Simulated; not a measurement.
# Mn3O4: the cost of one run

Program: an electronic-structure code. Level of theory: DFT PBE+U, scalar-relativistic, plane waves, PAW. These are calculated values, not measurements.

## Step 1: The system as given

The structure is tetragonal, space group I4_1/amd (No. 141). The conventional cell has a = 5.765 Å, b = 5.765 Å, c = 9.442 Å, α = 90.00°, β = 90.00°, γ = 90.00°. Mn (site symmetry -4m2) has 4 O at 2.04 Å as nearest neighbours. Mn (site symmetry 2/m) has 4 O at 1.93 Å as nearest neighbours. O (site symmetry m) is surrounded by 3 Mn at 1.93 to 2.04 Å.

As a file:

```cif
data_structure
_symmetry_space_group_name_H-M 'I4_1/amd:1'
_symmetry_Int_Tables_number 141
_cell_length_a 5.7650
_cell_length_b 5.7650
_cell_length_c 9.4420
_cell_angle_alpha 90.000
_cell_angle_beta 90.000
_cell_angle_gamma 90.000
_cell_volume 313.81
loop_
_atom_site_label
_atom_site_type_symbol
_atom_site_symmetry_multiplicity
_atom_site_Wyckoff_symbol
_atom_site_fract_x
_atom_site_fract_y
_atom_site_fract_z
_atom_site_occupancy
Mn1 Mn 4 a 0.00000 0.00000 0.00000 1
Mn2 Mn 8 d 0.50000 0.75000 0.12500 1
O1 O 16 h 0.00000 0.22220 0.38390 1
```

The structure rests on an entry of the Crystallography Open Database; cell or positions may have been set otherwise for this series.

## Step 2: Relaxing cell and atoms: Mn3O4, moments −−++++

Input file input.yaml:

```yaml
crystal:
  lattice:
    - [-2.8825, 2.8825, 4.721]
    - [2.8825, -2.8825, 4.721]
    - [2.8825, 2.8825, -4.721]
  atoms:
    - { symbol: Mn, position: [0.0, 0.0, 0.0], spin: -5.0 }
    - { symbol: Mn, position: [0.75, 0.25, 0.5], spin: -5.0 }
    - { symbol: Mn, position: [0.875, 0.625, 0.25], spin: 4.0 }
    - { symbol: Mn, position: [0.375, 0.625, 0.25], spin: 4.0 }
    - { symbol: Mn, position: [0.375, 0.625, 0.75], spin: 4.0 }
    - { symbol: Mn, position: [0.375, 0.125, 0.75], spin: 4.0 }
    - { symbol: O, position: [0.6061, 0.3839, 0.2222] }
    - { symbol: O, position: [0.1339, 0.4117, 0.2778] }
    - { symbol: O, position: [0.1617, 0.3839, 0.7778] }
    - { symbol: O, position: [0.1339, 0.8561, 0.7222] }
    - { symbol: O, position: [0.1439, 0.8661, 0.2778] }
    - { symbol: O, position: [0.6161, 0.3939, 0.7778] }
    - { symbol: O, position: [0.5883, 0.8661, 0.7222] }
    - { symbol: O, position: [0.6161, 0.8383, 0.2222] }
magnetization:
  spin_polarized: true
scf:
  occupations: { method: gaussian, width: 0.02 }
output:
  forces: true
  stress: true
  populations: true
hamiltonian:
  hubbard: { sites: [{ species: Mn, l: d, u_eff: 2.0 }] }
  xc: pbe
relax:
  f_tol: 0.01
  cell: { stress_tol: 0.05 }
kpoints:
  mp_grid: { grid: [5, 5, 5] }
```

Started as:

```console
> dft run input.yaml --threads 8 --pin off --max-ram 16384MiB --backend cpu --events-out ev --progress --plain --runs-dir out
```

Q: Estimate wall time and peak memory on 8 threads of Arm Neoverse V1, shared host.

About 61 s, with a peak of 1.4 GiB.
